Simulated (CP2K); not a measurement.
**BBr2F (dibromofluoroborane) at PBE0/TZV2P-MOLOPT-PBE0-GTH (core potential)**

Aim: the vertical ionisation energy of BBr2F (dibromofluoroborane) at PBE0/TZV2P-MOLOPT-PBE0-GTH (core potential), from 2 runs. 

The calculation is run with CP2K 2026.2.

1 further run of the same task is left out (set aside as unsound or not needed).

**1. Starting point**

BBr2F has 4 atoms, charge 0, and is taken as a singlet. As SMILES, `FB(Br)Br`. The coordinates come from a PBE0-D4/def2-TZVP relaxation.

Bond lengths: F1–B2 1.307 Å, B2–Br3 1.901 Å, B2–Br4 1.901 Å. Angles: F1–B2–Br3 119.1°, F1–B2–Br4 119.1°, Br3–B2–Br4 121.7°.

**2. The energy at PBE0/TZV2P-MOLOPT-PBE0-GTH (core potential)**

File gas.inp:

```
&FORCE_EVAL
  METHOD QS
  &DFT
    BASIS_SET_FILE_NAME BASIS_MOLOPT_UZH
    BASIS_SET_FILE_NAME BASIS_ADMM_UZH
    POTENTIAL_FILE_NAME POTENTIAL_UZH
    &QS
      METHOD GPW
      EPS_DEFAULT 1.0E-10
    &END
    &MGRID
      CUTOFF 400
      REL_CUTOFF 50
      NGRIDS 4
    &END
    &POISSON
      PERIODIC NONE
      POISSON_SOLVER MULTIPOLE
    &END
    &SCF
      SCF_GUESS ATOMIC
      EPS_SCF 1.0E-06
      MAX_SCF 100
      ADDED_MOS 3
      &DIAGONALIZATION
        ALGORITHM STANDARD
      &END
      &MIXING
        METHOD DIRECT_P_MIXING
        ALPHA 0.4
      &END
    &END
    &XC
      &XC_FUNCTIONAL
        &PBE
          SCALE_X 0.75
          SCALE_C 1.0
        &END
      &END
      &HF
        FRACTION 0.25
        &SCREENING
          EPS_SCHWARZ 1.0E-09
        &END
        &MEMORY
          MAX_MEMORY 1050
        &END
      &END
    &END
    &AUXILIARY_DENSITY_MATRIX_METHOD
      ADMM_TYPE ADMMS
      EXCH_CORRECTION_FUNC PBEX
    &END
    &PRINT
      &MOMENTS
        PERIODIC F
        REFERENCE COM
        MAX_MOMENT 1
      &END
      &MO ON
        ENERGIES T
        OCCUPATION_NUMBERS T
        NDIGITS 6
        &EACH
          QS_SCF 0
        &END
        ADD_LAST NUMERIC
      &END
      &HIRSHFELD OFF
      &END
    &END
  &END
  &SUBSYS
    &CELL
      ABC 9.3 9.7 8.8
      PERIODIC NONE
    &END
    &COORD
      F      5.787010     5.570825     4.963635
      B      4.594420     5.148635     4.633425
      Br     3.987420     3.475445     5.300715
      Br     3.512990     6.224555     3.499285
    &END
    &KIND F
      BASIS_SET ORB TZV2P-MOLOPT-PBE0-GTH-q7
      BASIS_SET AUX_FIT admm-tzp-q7
      POTENTIAL GTH-PBE0-q7
    &END
    &KIND B
      BASIS_SET ORB TZV2P-MOLOPT-PBE0-GTH-q3
      BASIS_SET AUX_FIT admm-tzp-q3
      POTENTIAL GTH-PBE0-q3
    &END
    &KIND Br
      BASIS_SET ORB TZV2P-MOLOPT-PBE0-GTH-q7
      BASIS_SET AUX_FIT admm-tzp-q7
      POTENTIAL GTH-PBE0-q7
    &END
  &END
&END

&GLOBAL
  PROJECT gas
  RUN_TYPE ENERGY
  PRINT_LEVEL MEDIUM
&END
```

On the command line:

```console
$ OMP_NUM_THREADS=1 cp2k.psmp -i gas.inp -o gas.out
```

Output (excerpt; [...] marks lines left out):

```text
CP2K| version string:                                       CP2K version 2026.2
[...]
 GLOBAL| Method name                                                        CP2K
[...]
 GLOBAL| Run type                                                         ENERGY
[...]
 DFT| Spin restricted Kohn-Sham (RKS) calculation                            RKS
 DFT| Multiplicity                                                             1
[...]
 DFT| Charge                                                                   0
[...]
 FUNCTIONAL| PBE:
 QS| Method:                                                                 GPW
[...]
 QS| Density cutoff [a.u.]:                                                200.0
[...]
 QS| Relative density cutoff [a.u.]:                                        25.0
[...]
                             - Atoms:                                          4
[...]
                             - Spherical basis functions:                    116
[...]
 Number of electrons:                                                         24
[...]
     1 P_Mix/Diag. 0.40E+00    2.3     2.83226122       -52.4628614881 -5.25E+01
[...]
    14 DIIS/Diag.  0.11E-05    1.5     0.00000080       -54.0676824903 -6.80E-11
  *** SCF run converged in    14 steps ***
[...]
  Overlap energy of the core charge distribution:               0.00000057798410
  Self energy of the core charge distribution:               -128.45162608269908
  Core Hamiltonian energy:                                     32.71981538143615
  Hartree energy:                                              52.58988986536217
  Exchange-correlation energy:                                 -8.42676972082922
  Hartree-Fock Exchange energy:                                -2.49899251153081
  Total energy:                                               -54.06768249027668
[...]
                     Mulliken Population Analysis
 #  Atom  Element  Kind  Atomic population                           Net charge
       1     F        1          7.219673                             -0.219673
       2     B        2          2.554716                              0.445284
       3     Br       3          7.112202                             -0.112202
       4     Br       3          7.113408                             -0.113408
 # Total charge                             24.000000                 -0.000000
[...]
  Dipole moment [Debye]
    X= -0.2856268E+00 Y= -0.1129388E+00 Z= -0.7354219E-01  Total=      0.3158264
 ENERGY| Total FORCE_EVAL ( QS ) energy [hartree]            -54.067682490276681
[...]
```

Run time: 23 s. Hardware: 1 thread of Arm Neoverse V2, shared host; peak memory 0.8 GiB.

**3. The doublet cation at the same level**

File mol.inp:

```
&GLOBAL
    PROJECT mol
    RUN_TYPE ENERGY
    PRINT_LEVEL MEDIUM
&END

&FORCE_EVAL
    METHOD Quickstep
    &DFT
        BASIS_SET_FILE_NAME BASIS_MOLOPT_UZH
        BASIS_SET_FILE_NAME BASIS_ADMM_UZH
        POTENTIAL_FILE_NAME POTENTIAL_UZH
        CHARGE 1
        MULTIPLICITY 2
        SPIN_POLARIZED T
        &QS
            METHOD GPW
            EPS_DEFAULT 1.0E-10
        &END
        &MGRID
            CUTOFF 400
            REL_CUTOFF 50
            NGRIDS 4
        &END
        &POISSON
            PERIODIC NONE
            POISSON_SOLVER MULTIPOLE
        &END
        &SCF
            SCF_GUESS ATOMIC
            EPS_SCF 1.0E-06
            MAX_SCF 30
            &OT
                MINIMIZER DIIS
                PRECONDITIONER FULL_ALL
            &END
            &OUTER_SCF
                EPS_SCF 1.0E-06
                MAX_SCF 5
            &END
        &END
        &XC
            &XC_FUNCTIONAL
                &PBE
                    SCALE_X 0.75
                    SCALE_C 1.0
                &END
            &END
            &HF
                FRACTION 0.25
                &SCREENING
                    EPS_SCHWARZ 1.0E-09
                &END
                &MEMORY
                    MAX_MEMORY 1050
                &END
            &END
        &END
        &AUXILIARY_DENSITY_MATRIX_METHOD
            ADMM_TYPE ADMMS
            EXCH_CORRECTION_FUNC PBEX
        &END
        &PRINT
            &MOMENTS
                PERIODIC F
                REFERENCE COM
                MAX_MOMENT 1
            &END
            &MO_CUBES
                NLUMO 3
                NHOMO -1
                WRITE_CUBE F
            &END
            &HIRSHFELD OFF
            &END
        &END
    &END
    &SUBSYS
        &CELL
            ABC 9.3 9.7 8.8
            PERIODIC NONE
        &END
        &COORD
            UNIT bohr
            F      2.4879189     0.8805368     0.6885595
            B      0.2342505     0.0827133     0.0645530
            Br    -0.9128133    -3.0791575     1.3255484
            Br    -1.8093561     2.1159074    -2.0786609
        &END
        &TOPOLOGY
            &CENTER_COORDINATES
            &END
        &END
        &KIND F
            BASIS_SET ORB TZV2P-MOLOPT-PBE0-GTH-q7
            BASIS_SET AUX_FIT admm-tzp-q7
            POTENTIAL GTH-PBE0-q7
        &END
        &KIND B
            BASIS_SET ORB TZV2P-MOLOPT-PBE0-GTH-q3
            BASIS_SET AUX_FIT admm-tzp-q3
            POTENTIAL GTH-PBE0-q3
        &END
        &KIND Br
            BASIS_SET ORB TZV2P-MOLOPT-PBE0-GTH-q7
            BASIS_SET AUX_FIT admm-tzp-q7
            POTENTIAL GTH-PBE0-q7
        &END
    &END
&END
```

On the command line:

```console
$ OMP_NUM_THREADS=1 cp2k.psmp -i mol.inp > mol.out 2>&1
```

Output (excerpt; [...] marks lines left out):

```text
CP2K| version string:                                       CP2K version 2026.2
[...]
 GLOBAL| Method name                                                        CP2K
[...]
 GLOBAL| Run type                                                         ENERGY
[...]
 DFT| Spin unrestricted (spin-polarized) Kohn-Sham calculation               UKS
 DFT| Multiplicity                                                             2
[...]
 DFT| Charge                                                                   1
[...]
 FUNCTIONAL| PBE:
 QS| Method:                                                                 GPW
[...]
 QS| Density cutoff [a.u.]:                                                200.0
[...]
 QS| Relative density cutoff [a.u.]:                                        25.0
[...]
                             - Atoms:                                          4
[...]
                             - Spherical basis functions:                    116
[...]
 Number of electrons:                                                         12
[...]
     1 OT DIIS     0.15E+00    4.9     0.06570423       -52.0045256182 -5.20E+01
[...]
     7 OT DIIS     0.15E+00    4.1     0.00000088       -53.6708387695 -3.41E-09
  *** SCF run converged in     7 steps ***
[...]
  Overlap energy of the core charge distribution:               0.00000057798451
  Self energy of the core charge distribution:               -128.45162608269908
  Core Hamiltonian energy:                                     32.38475489729947
  Hartree energy:                                              52.97763915799458
  Exchange-correlation energy:                                 -8.16918307797216
  Hartree-Fock Exchange energy:                                -2.41242424206466
  Total energy:                                               -53.67083876945732
[...]
  Dipole moment [Debye]
    X= -0.6429629E+00 Y= -0.2439363E+00 Z= -0.1696647E+00  Total=      0.7083024
[...]
 WARNING : did not converge in ot_eigensolver
 number of iterations          299  exceeded maximum
 current gradient / target gradient   4.9175293082180866E-004  /    1.0000000000000001E-005
[...]
 WARNING : did not converge in ot_eigensolver
 number of iterations          299  exceeded maximum
 current gradient / target gradient   2.4666035578590449E-005  /    1.0000000000000001E-005
[...]
 HOMO - LUMO gap [eV] :    2.099914
 ENERGY| Total FORCE_EVAL ( QS ) energy [hartree]            -53.670838769457319
[...]
```

Run time: 4.7 min. Hardware: 1 thread of Arm Neoverse V2, shared host; peak memory 1.1 GiB.

**4. Outcome**

Level: PBE0/TZV2P-MOLOPT-PBE0-GTH (core potential).

| quantity | value |
| --- | --- |
| singlet BBr2F: total energy | -54.06768 Eh |
| singlet BBr2F: dipole moment | 0.32 D |
| singlet BBr2F: HOMO energy | -8.56 eV |
| singlet BBr2F: LUMO energy | -1.19 eV |
| singlet BBr2F: HOMO–LUMO gap | 7.37 eV |
| doublet cation: total energy | -53.67084 Eh |
| doublet cation: HOMO energy (highest over α and β) | -15.13 eV |
| doublet cation: LUMO energy (lowest over α and β) | -13.03 eV |
| doublet cation: ⟨S²⟩ | 0.756 |
| vertical ionisation energy (to the doublet cation) | 10.799 eV |

What this shows: The vertical ionisation energy comes to 10.80 eV (1042 kJ/mol). −ε(HOMO) before ionisation, 8.56 eV, is 2.24 eV below this ionisation energy.
